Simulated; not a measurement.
**SiGeC2: one candidate of a structure search**

Aim: relax a trial structure of SiGeC2 and see where it ends.

Program: an electronic-structure code. Level of theory: DFT PBE, scalar-relativistic, plane waves, PAW. These are calculated values, not measurements.

### 1 Starting point

Symmetry: P3m1, No. 156, trigonal system. The conventional cell has a = 3.484 Å, b = 3.484 Å, c = 5.718 Å, α = 90.00°, β = 90.00°, γ = 120.00°. Si (site symmetry 3m) has 4 C at 2.12 to 2.20 Å as nearest neighbours. Ge (site symmetry 3m) has 4 C at 2.12 to 2.20 Å as nearest neighbours. Around C (site symmetry 3m) lie 3 Si at 2.12 Å and 1 Ge at 2.20 Å. C (site symmetry 3m) has 3 Ge at 2.12 Å and 1 Si at 2.20 Å as nearest neighbours.

Coordinates:

```
Si Ge C
1.0
     3.48410    0.00000    0.00000
    -1.74205    3.01732    0.00000
     0.00000    0.00000    5.71774
Si Ge C
1 1 2
Direct
  0.66667 0.33333 0.50000
  0.33333 0.66667 0.00000
  0.33333 0.66667 0.38500
  0.66667 0.33333 0.88500
```

The start is an ordering of an alloy on its end members' structure types: elements ordered on the sites of the SiC type, Si/Ge on Si (P3m1, No. 156).

### 2 The guess as it stands, on a coarse mesh

The input, input.yaml:

```yaml
crystal:
  lattice:
    - [3.4841033, 0.0, 0.0]
    - [-1.74205165, 3.01732196, 0.0]
    - [0.0, 0.0, 5.71773831]
  atoms:
    - { symbol: Si, position: [0.66666667, 0.33333333, 0.5] }
    - { symbol: Ge, position: [0.33333333, 0.66666667, 0.0] }
    - { symbol: C, position: [0.33333333, 0.66666667, 0.38499999] }
    - { symbol: C, position: [0.66666667, 0.33333333, 0.88499999] }
basis:
  ecutwfc: 420
kpoints:
  mp_grid: { grid: [6, 6, 4] }
hamiltonian:
  xc: pbe
scf:
  occupations: { method: gaussian, width: 0.1 }
  lower_state_search: "off"
output:
  forces: true
  stress: true
  eigenvalues: true
```

Started as:

```sh
dft run input.yaml --threads 1 --pin off --max-ram 2560MiB --backend cpu --events-out ev --progress --plain --runs-dir out
```

What it wrote (excerpt; [...] marks lines left out):

```text
Warning: RAYON_NUM_THREADS=1 ignored (pool sized by the plan → 1); use --threads N
[...]
Pseudopotentials: kind: paw
Pseudopotential: Si, paw, valence charge 4, recommended cutoff 420 eV (normal), Si.paw
Pseudopotential: Ge, paw, valence charge 14, recommended cutoff 420 eV (normal), Ge.paw
Pseudopotential: C, paw, valence charge 4, recommended cutoff 420 eV (normal), C.paw
Functional definition: PBE
[...]
Crystal: 4 atoms, lattice volume = 60.109 Å³
Basis set: ecut = 420 eV, 1141 PW (Γ), exchange–correlation on 48×48×80 points (8 copies of the dense FFT grid, shifted against one another)
Bands: 17, of which v1, the nominal top of the filled ones, is band 13 counted from 1 (12 counted from 0)
Symmetry: 6 space group operations
Space group: P3m1 (ITA 156), of the structure as read, at distance tolerance 3.9e-5 Å
k-points: 24 of 144 (time reversal used)
[...]
SCF iter   1: F=—  HF=-5430.283898 eV  |F-HF|=—  |Δ(HF+E_count)|=         —  Δρ=2.91e-3  dr2=8.24e-3  ethr=1.77e-3  ⟨swp⟩=4.9  Hψ=2094  notcnv=0
[...]
SCF iter   7: F=-5430.282284 eV  HF=-5430.282284 eV  |F-HF|=5.28e-9  |Δ(HF+E_count)|=   1.01e-7  Δρ=6.88e-6  dr2=3.67e-8  ethr=3.85e-10  ⟨swp⟩=4.9  Hψ=1565  notcnv=0
[...]
SCF converged after 7 iterations
Free energy (F): -5430.282284 eV
[...]
E sigma→0 (E₀):  -5430.282284 eV
Fermi energy:    7.552235 eV
[...]
--- Forces (eV/Å), atoms counted from 1 ---
  atom   1  Si     0.00000000    -0.00000000     0.40805356
  atom   2  Ge     0.00000000     0.00000000     0.38732752
  atom   3  C      0.00000000     0.00000000     0.37203235
  atom   4  C      0.00000000    -0.00000000    -1.16740733
[...]
--- Stress (GPa, compression-positive) ---
      -29.871243       0.000000       0.000000
        0.000000     -29.871243       0.000000
        0.000000       0.000000     -27.742319
  P = ⅓ Tr σ = -29.1616 GPa (-291.616 kbar)
--- Band table (eV; the first three rows and the last of 24) ---
  k-point 0: bands = ["-17.3693", "-17.3475", "-17.3475", "-17.3227", "-17.3227", "-6.5924", "-4.1488", "-0.2270", "5.5281", "5.5281", "6.6804", "6.6804", "6.9414", "8.1631", "8.6669", "11.6521", "11.6521"]
[...]
```

Run time: 2.6 s. Hardware: 1 thread of Arm Neoverse V1, shared host; peak memory 0.32 GiB.

Read-out: pressure -29.2 GPa, largest force 1.17 eV/Å, gap on this mesh 1.22 eV. A guess like this is first relaxed loosely on the coarse mesh.

### 3 Rough relaxation on the coarse mesh

Changes to input.yaml since step 2:

```diff
@@ -23 +23,6 @@
   eigenvalues: true
+relax:
+  adjacent_minimum: "off"
+  f_tol: 0.04
+  max_steps: 70
+  cell: { stress_tol: 0.4 }
```

Started as:

```sh
dft run input.yaml --threads 1 --pin off --max-ram 2560MiB --backend cpu --events-out ev --progress --plain --runs-dir out
```

What it wrote:

```text
Warning: RAYON_NUM_THREADS=1 ignored (pool sized by the plan → 1); use --threads N
Engine: dft, aarch64-unknown-linux-gnu
Pseudopotentials: kind: paw
Pseudopotential: Si, paw, valence charge 4, recommended cutoff 420 eV (normal), Si.paw
Pseudopotential: Ge, paw, valence charge 14, recommended cutoff 420 eV (normal), Ge.paw
Pseudopotential: C, paw, valence charge 4, recommended cutoff 420 eV (normal), C.paw
Functional definition: PBE
  parameter kappa = 0.804
  parameter beta = 0.06672455060314922
  exchange = pbe_x(kappa = kappa, mu = beta*pi^2/3)
  correlation = pbe_c(beta = beta)
Crystal: 4 atoms, lattice volume = 60.109 Å³
Basis set: ecut = 420 eV, 1141 PW (Γ), exchange–correlation on 48×48×80 points (8 copies of the dense FFT grid, shifted against one another)
Bands: 17, of which v1, the nominal top of the filled ones, is band 13 counted from 1 (12 counted from 0)
Symmetry: 6 space group operations
Space group: P3m1 (ITA 156), of the structure as read, at distance tolerance 3.9e-5 Å
k-points: 24 of 144 (time reversal used)
Non-local potential: Si, projectors of the file, l = 0: 2, l = 1: 2, l = 2: 2
Non-local potential: Ge, projectors of the file, l = 0: 2, l = 1: 2, l = 2: 3, l = 3: 1
Non-local potential: C, projectors of the file, l = 0: 2, l = 1: 2, l = 2: 1
PAW form: soft (Blöchl's): semilocal exchange-correlation on the pseudo side does not see the compensation charge
PAW one-centre angular grid: Si, 110 points (default); XC on 64 Gauss nodes
PAW one-centre angular grid: Ge, 590 points (default); XC on 64 Gauss nodes
PAW one-centre angular grid: C, 110 points (default); XC on 64 Gauss nodes
Initial density: superposition of atomic densities (neutral atoms: chi_scale 0, normalization atom), corrected by the library's trained network
Initial wavefunctions: pseudopotential atomic-orbital guess
Functional: x = pbe(κ = 0.804, μ = 0.2195149727645171), c = pbe(β = 0.06672455060314922)
SCF iter   1: F=—  HF=-5430.283898 eV  |F-HF|=—  |Δ(HF+E_count)|=         —  Δρ=2.91e-3  dr2=8.24e-3  ethr=1.77e-3  ⟨swp⟩=4.9  Hψ=2094  notcnv=0
preconditioner: auto → Resta (q_TF=auto, 2.373 Å⁻¹)  ε∞=3.1  [insulator: Δε(μ)=1.171 eV  Ē_g=16.715 eV  σ=0.100 eV  W_gap=1.00  n_scr=22 (ndim 8)  ℏωp=24.4 eV  f_vac=0.004  D(μ)=0.00/eV (n_scr^D=0)  ε∞_Penn≈3.1]
SCF iter   2: F=—  HF=-5430.282362 eV  |F-HF|=—  |Δ(HF+E_count)|=   1.54e-3  Δρ=1.26e-3  dr2=9.31e-4  ethr=3.17e-5  ⟨swp⟩=2.2  Hψ=913  notcnv=0
SCF iter   3: F=—  HF=-5430.282287 eV  |F-HF|=—  |Δ(HF+E_count)|=   7.50e-5  Δρ=6.06e-4  dr2=2.34e-4  ethr=3.58e-6  ⟨swp⟩=2.6  Hψ=689  notcnv=0
SCF iter   4: F=—  HF=-5430.282303 eV  |F-HF|=—  |Δ(HF+E_count)|=   1.53e-5  Δρ=1.43e-4  dr2=1.37e-5  ethr=8.98e-7  ⟨swp⟩=2.7  Hψ=642  notcnv=0
SCF iter   5: F=—  HF=-5430.282283 eV  |F-HF|=—  |Δ(HF+E_count)|=   1.95e-5  Δρ=4.66e-5  dr2=1.23e-6  ethr=5.27e-8  ⟨swp⟩=2.8  Hψ=743  notcnv=0
SCF iter   6: F=—  HF=-5430.282284 eV  |F-HF|=—  |Δ(HF+E_count)|=   1.04e-6  Δρ=1.83e-5  dr2=1.99e-7  ethr=4.72e-9  ⟨swp⟩=2.0  Hψ=720  notcnv=0
SCF iter   7: F=-5430.282284 eV  HF=-5430.282284 eV  |F-HF|=5.27e-9  |Δ(HF+E_count)|=   1.01e-7  Δρ=6.88e-6  dr2=3.67e-8  ethr=3.85e-10  ⟨swp⟩=4.9  Hψ=1565  notcnv=0
SCF 1 converged in 7 iterations: F = -5430.282284 eV  dr2 = 3.67e-8
relax step   1: F+E_penalty+E_count = -5430.28228446 eV  Δ(F+E_penalty+E_count) = +0.000e0 eV  max|allowed force component| = 1.167e0 eV/Å  Δτ_max = 0.0000 Å  P = -29.162 GPa  Ω = 60.109 Å³  (7 SCF iters, dr2 threshold 1.00e-7 eV, accepted)
Crystal: 4 atoms, lattice volume = 52.112 Å³
Basis set: ecut = 420 eV, 1039 PW (Γ), exchange–correlation on 48×48×80 points (8 copies of the dense FFT grid, shifted against one another)
Initial density: handed on by an earlier stage of this run
Initial wavefunctions: those handed on with the density
iter 1 solved again at ethr=1.63e-3 eV; its pass at ethr=3.10e-3 eV (dr2=4.23e-1 eV) is discarded
SCF iter   1: F=—  HF=-5431.740533 eV  |F-HF|=—  |Δ(HF+E_count)|=         —  Δρ=2.47e-2  dr2=4.28e-1  ethr=1.63e-3  ⟨swp⟩=1.0  Hψ=2510  notcnv=0
preconditioner: auto → none  [insulator: Δε(μ)=2.517 eV  Ē_g=17.495 eV  σ=0.100 eV  W_gap=1.00  n_scr=10 (ndim 8)  ℏωp=26.2 eV  f_vac=0.000  D(μ)=0.00/eV (n_scr^D=0)  ε∞_Penn≈3.2]
SCF iter   2: F=—  HF=-5431.625100 eV  |F-HF|=—  |Δ(HF+E_count)|=   1.15e-1  Δρ=4.91e-3  dr2=1.39e-2  ethr=1.63e-3  ⟨swp⟩=2.0  Hψ=657  notcnv=0
SCF iter   3: F=—  HF=-5431.623363 eV  |F-HF|=—  |Δ(HF+E_count)|=   1.74e-3  Δρ=1.74e-3  dr2=1.81e-3  ethr=5.36e-5  ⟨swp⟩=2.2  Hψ=598  notcnv=0
SCF iter   4: F=—  HF=-5431.623410 eV  |F-HF|=—  |Δ(HF+E_count)|=   4.71e-5  Δρ=6.34e-4  dr2=4.71e-4  ethr=6.96e-6  ⟨swp⟩=2.0  Hψ=534  notcnv=0
SCF iter   5: F=—  HF=-5431.623359 eV  |F-HF|=—  |Δ(HF+E_count)|=   5.03e-5  Δρ=1.24e-4  dr2=4.84e-6  ethr=1.81e-6  ⟨swp⟩=2.0  Hψ=533  notcnv=0
SCF iter   6: F=—  HF=-5431.623360 eV  |F-HF|=—  |Δ(HF+E_count)|=   3.22e-7  Δρ=3.14e-5  dr2=3.15e-7  ethr=1.54e-9  ⟨swp⟩=7.0  Hψ=2122  notcnv=0
SCF iter   7: F=-5431.623360 eV  HF=-5431.623360 eV  |F-HF|=2.87e-8  |Δ(HF+E_count)|=   1.34e-7  Δρ=8.36e-6  dr2=2.00e-8  ethr=1.21e-9  ⟨swp⟩=2.0  Hψ=1536  notcnv=0
SCF 2 converged in 7 iterations: F = -5431.623360 eV  dr2 = 2.00e-8
relax step   2: F+E_penalty+E_count = -5431.62335993 eV  Δ(F+E_penalty+E_count) = -1.341e0 eV  max|allowed force component| = 5.576e-1 eV/Å  Δτ_max = 0.0584 Å  P = -19.763 GPa  Ω = 52.112 Å³  energy of the carried Pulay correction = +9.184e-3 eV  (7 SCF iters, dr2 threshold 4.00e-7 eV, accepted)
Crystal: 4 atoms, lattice volume = 45.710 Å³
Basis set: ecut = 420 eV, 893 PW (Γ), exchange–correlation on 48×48×80 points (8 copies of the dense FFT grid, shifted against one another)
iter 1 solved again at ethr=1.84e-3 eV; its pass at ethr=3.10e-3 eV (dr2=4.77e-1 eV) is discarded
SCF iter   1: F=—  HF=-5432.242340 eV  |F-HF|=—  |Δ(HF+E_count)|=         —  Δρ=2.83e-2  dr2=4.82e-1  ethr=1.84e-3  ⟨swp⟩=1.0  Hψ=2490  notcnv=0
preconditioner: auto → none  [insulator: Δε(μ)=2.680 eV  Ē_g=18.283 eV  σ=0.100 eV  W_gap=1.00  n_scr=10 (ndim 8)  ℏωp=28.0 eV  f_vac=0.000  D(μ)=0.00/eV (n_scr^D=0)  ε∞_Penn≈3.3]
SCF iter   2: F=—  HF=-5432.116747 eV  |F-HF|=—  |Δ(HF+E_count)|=   1.26e-1  Δρ=9.41e-3  dr2=5.84e-2  ethr=1.84e-3  ⟨swp⟩=2.3  Hψ=694  notcnv=0
SCF iter   3: F=—  HF=-5432.100773 eV  |F-HF|=—  |Δ(HF+E_count)|=   1.60e-2  Δρ=3.01e-3  dr2=4.08e-3  ethr=2.25e-4  ⟨swp⟩=2.4  Hψ=785  notcnv=0
SCF iter   4: F=—  HF=-5432.100459 eV  |F-HF|=—  |Δ(HF+E_count)|=   3.15e-4  Δρ=1.25e-3  dr2=1.02e-3  ethr=1.57e-5  ⟨swp⟩=2.2  Hψ=582  notcnv=0
SCF iter   5: F=—  HF=-5432.100393 eV  |F-HF|=—  |Δ(HF+E_count)|=   6.60e-5  Δρ=3.35e-4  dr2=4.59e-5  ethr=3.92e-6  ⟨swp⟩=2.0  Hψ=544  notcnv=0
SCF iter   6: F=—  HF=-5432.100415 eV  |F-HF|=—  |Δ(HF+E_count)|=   2.20e-5  Δρ=1.35e-4  dr2=5.41e-6  ethr=1.77e-7  ⟨swp⟩=2.0  Hψ=571  notcnv=0
SCF iter   7: F=—  HF=-5432.100418 eV  |F-HF|=—  |Δ(HF+E_count)|=   2.78e-6  Δρ=4.42e-5  dr2=5.35e-7  ethr=2.08e-8  ⟨swp⟩=2.0  Hψ=587  notcnv=0
SCF iter   8: F=-5432.100418 eV  HF=-5432.100418 eV  |F-HF|=3.12e-8  |Δ(HF+E_count)|=   5.00e-7  Δρ=9.63e-6  dr2=1.87e-8  ethr=1.54e-9  ⟨swp⟩=5.3  Hψ=1750  notcnv=0
SCF 3 converged in 8 iterations: F = -5432.100418 eV  dr2 = 1.87e-8
relax step   3: F+E_penalty+E_count = -5432.10041819 eV  Δ(F+E_penalty+E_count) = -4.771e-1 eV  max|allowed force component| = 6.308e-1 eV/Å  Δτ_max = 0.0367 Å  P = -0.974 GPa  Ω = 45.710 Å³  energy of the carried Pulay correction = +1.754e-2 eV  (8 SCF iters, dr2 threshold 4.00e-7 eV, accepted)
[... 11 lines left out ...]
relax step   4: F+E_penalty+E_count = -5432.11159416 eV  Δ(F+E_penalty+E_count) = -1.118e-2 eV  max|allowed force component| = 1.502e-1 eV/Å  Δτ_max = 0.0239 Å  P = +0.912 GPa  Ω = 45.193 Å³  energy of the carried Pulay correction = +1.826e-2 eV  (6 SCF iters, dr2 threshold 4.00e-7 eV, accepted)
[... 10 lines left out ...]
relax step   5: F+E_penalty+E_count = -5432.11286748 eV  Δ(F+E_penalty+E_count) = -1.273e-3 eV  max|allowed force component| = 1.904e-1 eV/Å  Δτ_max = 0.0110 Å  P = +0.004 GPa  Ω = 45.416 Å³  energy of the carried Pulay correction = +1.795e-2 eV  (6 SCF iters, dr2 threshold 4.00e-7 eV, accepted)
[... 9 lines left out ...]
relax step   6: F+E_penalty+E_count = -5432.11412639 eV  Δ(F+E_penalty+E_count) = -1.259e-3 eV  max|allowed force component| = 3.743e-2 eV/Å  Δτ_max = 0.0069 Å  P = -0.032 GPa  Ω = 45.427 Å³  energy of the carried Pulay correction = +1.793e-2 eV  (5 SCF iters, dr2 threshold 4.00e-7 eV, accepted)
[... 11 lines left out ...]
relax step   7: F+E_penalty+E_count = -5432.10739677 eV  Δ(F+E_penalty+E_count) = +6.730e-3 eV  max|allowed force component| = 3.725e-2 eV/Å  Δτ_max = 0.0000 Å  P = -0.229 GPa  Ω = 45.427 Å³  stress off target by 4.90e-1 GPa  SCF on the basis re-selected at this cell (its energy is not comparable with the rows above)  (6 SCF iters)
[... 9 lines left out ...]
relax step   8: F+E_penalty+E_count = -5432.10759298 eV  Δ(F+E_penalty+E_count) = -1.962e-4 eV  max|allowed force component| = 2.490e-3 eV/Å  Δτ_max = 0.0011 Å  P = +0.018 GPa  Ω = 45.367 Å³  energy of the carried Pulay correction = +1.021e-4 eV  (4 SCF iters, dr2 threshold 4.00e-7 eV, accepted)
iter 1 solved again at ethr=2.64e-7 eV; its pass at ethr=3.10e-3 eV (dr2=6.87e-5 eV) is discarded
SCF iter   1: F=—  HF=-5432.107484 eV  |F-HF|=—  |Δ(HF+E_count)|=         —  Δρ=1.43e-5  dr2=1.14e-7  ethr=2.64e-7  ⟨swp⟩=2.3  Hψ=3037  notcnv=0
preconditioner: auto → none  [insulator: Δε(μ)=2.374 eV  Ē_g=18.353 eV  σ=0.100 eV  W_gap=1.00  n_scr=10 (ndim 8)  ℏωp=28.1 eV  f_vac=0.000  D(μ)=0.00/eV (n_scr^D=0)  ε∞_Penn≈3.3]
SCF iter   2: F=—  HF=-5432.107491 eV  |F-HF|=—  |Δ(HF+E_count)|=   6.64e-6  Δρ=8.42e-6  dr2=5.70e-8  ethr=4.40e-10  ⟨swp⟩=2.7  Hψ=736  notcnv=0
SCF iter   3: F=—  HF=-5432.107491 eV  |F-HF|=—  |Δ(HF+E_count)|=   1.09e-8  Δρ=5.15e-6  dr2=5.39e-9  ethr=2.19e-10  ⟨swp⟩=2.0  Hψ=521  notcnv=0
SCF iter   4: F=-5432.107491 eV  HF=-5432.107491 eV  |F-HF|=2.08e-9  |Δ(HF+E_count)|=   5.03e-9  Δρ=1.84e-6  dr2=2.51e-9  ethr=9.85e-12  ⟨swp⟩=5.0  Hψ=1450  notcnv=0
SCF 9 converged in 4 iterations: F = -5432.107491 eV  dr2 = 2.51e-9
relax step   9: F+E_penalty+E_count = -5432.10749085 eV  Δ(F+E_penalty+E_count) = +1.021e-4 eV  max|allowed force component| = 2.685e-3 eV/Å  Δτ_max = 0.0000 Å  P = +0.016 GPa  Ω = 45.367 Å³  stress off target by 1.64e-2 GPa  SCF on the basis re-selected at this cell (its energy is not comparable with the rows above)  (4 SCF iters)
basis re-selected at this cell: Δ(F+E_penalty+E_count) = +1.021e-4 eV, ΔP = -0.003 GPa vs the last step (what re-selecting the basis moved, of the pressure what is left beyond the Pulay correction that the steps carried, after the strain that the cell walked since its last selection, with what the two solves' SCF thresholds leave and, on support functions, any second-order correction that the steps lacked; it is no measure of the basis error at this ecutwfc). This SCF's stress stands 1.64e-2 GPa from its target on what of the cell is left free (relax.cell.stress_tol is 4.00e-1 GPa) and its largest allowed force component is 2.68e-3 eV/Å (relax.f_tol is 4.00e-2 eV/Å): within both
SCF converged after 4 iterations
Free energy (F): -5432.107491 eV
Harris-Foulkes:  -5432.107491 eV  (|F-HF|=2.08e-9)
Internal energy: -5432.107491 eV  (E = F + TS)
E sigma→0 (E₀):  -5432.107491 eV
Fermi energy:    11.578997 eV
--- Per-component energies (eV) ---
  E_band       = -70.259690
  E_kinetic    = 335.359328
  E_local      = -2750.598335  (includes V_loc(G=0)·N_el)
  E_nonlocal   = 499.686536
  E_hartree    = 1205.833926
  E_xc         = -228.855286
  E_vxc        = -233.390837  (∫ρ·V_xc dr)
  E_paw        = -2733.542714  (= ΣΔE_a)
  E_vpaw       = -332.983805  (= ΣTr[D̂ρ^β])
  E_aug_tail   = 0.000209  (compensation charges beyond the density's cutoff)
  E_ewald      = -1759.991155
  E_smearing   = -0.000000  (= −TS)
  E_closure    = 0.000000  (closes the sum)
  Σ components = -5432.107491   (vs F -5432.107491, Δ=0.00e0)
--- Forces (eV/Å), atoms counted from 1 ---
  atom   1  Si     0.00000000     0.00000000    -0.00057962
  atom   2  Ge     0.00000000    -0.00000000     0.00218251
  atom   3  C      0.00000000    -0.00000000     0.00109185
  atom   4  C      0.00000000     0.00000000    -0.00268125
  max |Σ_I F_I| component: 1.35e-5 eV/Å
--- Stress (GPa, compression-positive) ---
        0.016364       0.000000       0.000000
        0.000000       0.016364      -0.000000
        0.000000      -0.000000       0.013857
  P = ⅓ Tr σ = 0.0155 GPa (0.155 kbar)
--- Band table (eV; the first three rows and the last of 24) ---
  k-point 0: bands = ["-13.7397", "-13.7194", "-13.7194", "-13.6411", "-13.6411", "-5.2119", "-1.7607", "1.5475", "8.8287", "8.8287", "10.1038", "10.3923", "10.3923", "13.9622", "14.9756", "16.4048", "16.4048"]
  k-point 1: bands = ["-13.7391", "-13.7194", "-13.7194", "-13.6411", "-13.6411", "-4.9262", "-2.7273", "3.0087", "8.5452", "8.9876", "8.9876", "10.1687", "10.1687", "14.2670", "15.8060", "16.5682", "16.5682"]
  k-point 2: bands = ["-13.7385", "-13.7194", "-13.7194", "-13.6412", "-13.6412", "-4.2543", "-3.8473", "5.4540", "5.9873", "9.2424", "9.2424", "9.8505", "9.8505", "14.9727", "15.1478", "16.9118", "16.9118"]
  k-point 23: bands = ["-13.7343", "-13.6922", "-13.6824", "-13.6503", "-13.6432", "-0.5658", "-0.4189", "1.7873", "2.5386", "4.7598", "4.8793", "8.1604", "8.5649", "14.3001", "15.1228", "15.9047", "16.6511"]
--- Relaxed structure (7 steps of the walk, 7 accepted, 2 SCFs on fresh bases) ---
  F+E_penalty+E_count = -5432.10749085 eV   max|allowed force component| = 2.685e-3 eV/Å   (the final SCF, on the basis selected at the relaxed cell)
  cell:  # Å, volume = 45.3667 Å³
    - [3.169570137444135, 0.0, 2.2839745531720596e-34]
    - [-1.5847850687220675, 2.744928258103155, -1.103188719980711e-33]
    - [3.7482151626612083e-34, -1.8741075813306043e-33, 5.2144196239999845]
  atoms:
    - { symbol: Si, position: [0.6666666666666666, 0.3333333333333334, 0.5057545892212997] }
    - { symbol: Ge, position: [0.3333333333333333, 0.6666666666666666, 0.004337648638760738] }
    - { symbol: C, position: [0.3333333333333333, 0.6666666666666666, 0.3902228345010858] }
    - { symbol: C, position: [0.6666666666666666, 0.3333333333333334, 0.8696849076388539] }
```

Wall time 25 s (1 thread of Arm Neoverse V1, shared host); peak memory 0.34 GiB.

Step by step:

```
step  energy from step 1 (eV/cell)  largest force component (eV/Å)  pressure (GPa)  volume (Å³)
   1                        0.0000                          1.1674          -29.16        60.11
   2                       -1.3411                          0.5576          -19.76        52.11
   3                       -1.8181                          0.6308           -0.97        45.71
   4                       -1.8293                          0.1502            0.91        45.19
   5                       -1.8306                          0.1904            0.00        45.42
   6                       -1.8318                          0.0374           -0.03        45.43
   7                       -1.8251                          0.0372           -0.23        45.43
   8                       -1.8253                          0.0025            0.02        45.37
   9                       -1.8252                          0.0027            0.02        45.37
```

Step 1 is the start. Steps 7, 9 each repeat the geometry before them on a plane-wave basis chosen anew, so the energy can jump there without any move.

|  | before | after | change |
| --- | --- | --- | --- |
| a (Å) | 3.484 | 3.170 | -9.0 % |
| b (Å) | 3.484 | 3.170 | -9.0 % |
| c (Å) | 5.718 | 5.214 | -8.8 % |
| volume (Å³/atom) | 15.03 | 11.34 | -24.5 % |
| shortest distance (Å) | 2.116 | 1.898 | -10.3 % |
| space group (0.01 Å) | P3m1 | P3m1 | same |

The run keeps the 6 symmetry operations of the start, so it could not have lowered the symmetry.

[end of part 1 of 2]
